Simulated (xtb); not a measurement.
# C3H7AlBr− (SMILES [AlH3-][CH2]/C=C\Br): GFN-FF

Aim: the energy change on altering one bond length of C3H7AlBr− at GFN-FF, from 2 runs. 

The results are computed with xtb 6.7.1.

## Step 1: The molecule

C3H7AlBr−: 12 atoms, total charge -1, spin state singlet. As SMILES, `[AlH3-][CH2]/C=C\Br`. Geometry: a GFN2-xTB relaxation, a rough one for these elements and not checked as a minimum. This is one conformer, not always the lowest.

Bond lengths: Al1–C2 2.114 Å, C2–C3 1.441 Å, C3–C4 1.335 Å, C4–Br5 1.907 Å, Al1–H6 1.598 Å, Al1–H7 1.607 Å, Al1–H8 1.610 Å, C2–H9 1.095 Å, C2–H10 1.097 Å, C3–H11 1.088 Å, C4–H12 1.076 Å. Some angles: Al1–C2–C3 108.4°, C2–C3–C4 129.0°, C3–C4–Br5 122.7°, Al1–C2–H9 110.7°, Al1–C2–H10 104.9°, C3–C2–H9 112.6°, C3–C2–H10 111.3°, C2–Al1–H6 108.5°, C2–Al1–H7 104.8°, C2–Al1–H8 107.9°.

## Step 2: Energy and forces at GFN-FF

File coord:

```
$coord angs
    -1.5979100    -0.0405300     0.9517700  Al
     0.5023200     0.0881800     0.7504300  C
     0.8050000     0.5448300    -0.5826400  C
     1.1991400    -0.1624800    -1.6442200  C
     1.5780700    -2.0297300    -1.5554300  Br
    -2.0302600    -1.5692400     0.7810100  H
    -1.9037700     0.5175500     2.4270900  H
    -2.2616500     0.8857800    -0.1857500  H
     0.9738700    -0.8722300     0.9830000  H
     0.8137400     0.8233100     1.5033300  H
     0.6303600     1.6005100    -0.7800700  H
     1.2910800     0.2140500    -2.6485100  H
$end
```

Command:

```console
$ xtb coord -c -1 --grad --gff > xtb.out
```

What it wrote:

```text
* xtb version 6.7.1
[...]
         ::                     SUMMARY                     ::
         :::::::::::::::::::::::::::::::::::::::::::::::::::::
         :: total energy              -2.548477575877 Eh    ::
         :: gradient norm              0.058734904315 Eh/a0 ::
         ::.................................................::
         :: bond energy               -1.497401813554 Eh    ::
         :: angle energy               0.003532104432 Eh    ::
         :: torsion energy             0.001327304749 Eh    ::
         :: repulsion energy           0.074947763223 Eh    ::
         :: electrostat energy        -1.121784777688 Eh    ::
         :: dispersion energy         -0.007085483722 Eh    ::
         :: HB energy                  0.000000000000 Eh    ::
         :: XB energy                  0.000000000000 Eh    ::
         :: bonded atm energy         -0.002012673318 Eh    ::
         :: external energy            0.000000000000 Eh    ::
         :: add. restraining           0.000000000000 Eh    ::
         :: total charge              -1.000000000000 e     ::
[...]
molecular dipole:
                 x           y           z       tot (Debye)
 q only:       -0.449       1.052       0.656       3.350
           -------------------------------------------------
          | TOTAL ENERGY               -2.548477575877 Eh   |
          | GRADIENT NORM               0.058734904315 Eh/α |
           -------------------------------------------------
########################################################################
[WARNING] Runtime exception occurred
-1- gfnff_setup: Could not read topology file.
########################################################################
[...]
```

Standard error:

```text
normal termination of xtb
```

Run time: 0.044 s. Hardware: 1 thread of AMD EPYC 7R13 (Zen 3), shared host.

## Step 3: The distorted shape, same level

File geom.xyz:

```xyz
12

Al    -1.53306     0.18878     0.97738
C      0.56717     0.31749     0.77604
C      0.86985     0.77414    -0.55703
C      1.26399     0.06683    -1.61861
Br     1.64292    -1.80042    -1.52982
H     -2.03026    -1.56924     0.78101
H     -1.83892     0.74686     2.45270
H     -2.19680     1.11509    -0.16014
H      1.03872    -0.64292     1.00861
H      0.87859     1.05262     1.52894
H      0.69521     1.82982    -0.75446
H      1.35593     0.44336    -2.62290
```

Command:

```console
$ xtb geom.xyz -c -1 --grad --gff --parallel 1 | tee geom.out
```

What it wrote:

```text
* xtb version 6.7.1
[...]
         ::                     SUMMARY                     ::
         :::::::::::::::::::::::::::::::::::::::::::::::::::::
         :: total energy              -2.540253412877 Eh    ::
         :: gradient norm              0.072861840736 Eh/a0 ::
         ::.................................................::
         :: bond energy               -1.487222117363 Eh    ::
         :: angle energy               0.003528003473 Eh    ::
         :: torsion energy             0.001303546655 Eh    ::
         :: repulsion energy           0.073565677893 Eh    ::
         :: electrostat energy        -1.122327423324 Eh    ::
         :: dispersion energy         -0.007090222336 Eh    ::
         :: HB energy                  0.000000000000 Eh    ::
         :: XB energy                  0.000000000000 Eh    ::
         :: bonded atm energy         -0.002010877876 Eh    ::
         :: external energy            0.000000000000 Eh    ::
         :: add. restraining           0.000000000000 Eh    ::
         :: total charge              -1.000000000000 e     ::
[...]
molecular dipole:
                 x           y           z       tot (Debye)
 q only:       -0.520       0.673       0.592       2.635
           -------------------------------------------------
          | TOTAL ENERGY               -2.540253412877 Eh   |
          | GRADIENT NORM               0.072861840736 Eh/α |
           -------------------------------------------------
########################################################################
[WARNING] Runtime exception occurred
-1- gfnff_setup: Could not read topology file.
########################################################################
[...]
```

Standard error:

```text
normal termination of xtb
```

Wall time 0.031 s (1 thread of AMD EPYC 7R13 (Zen 3), shared host).

## Step 4: Outcome

At GFN-FF:

| quantity | value |
| --- | --- |
| first shape: steric energy (arbitrary zero) | -2.54848 Eh |
| first shape: dispersion energy | -18.60 kJ/mol |
| first shape: largest force on an atom | 1.833 eV/Å |
| distorted shape: steric energy (arbitrary zero) | -2.54025 Eh |
| distorted shape: dispersion energy | -18.62 kJ/mol |
| distorted shape: largest force on an atom | 1.871 eV/Å |
| energy change with the Al1–H6 bond stretched from 1.598 to 1.837 Å | 0.224 eV |

What this shows: With the Al1–H6 bond stretched from 1.598 to 1.837 Å the energy rises by 0.22 eV (5.2 kcal/mol). The first shape isn't relaxed at this level, so the change isn't measured from a minimum. The largest force (first shape) is 1.83 eV/Å: the shape isn't a stationary point for this species at this level.
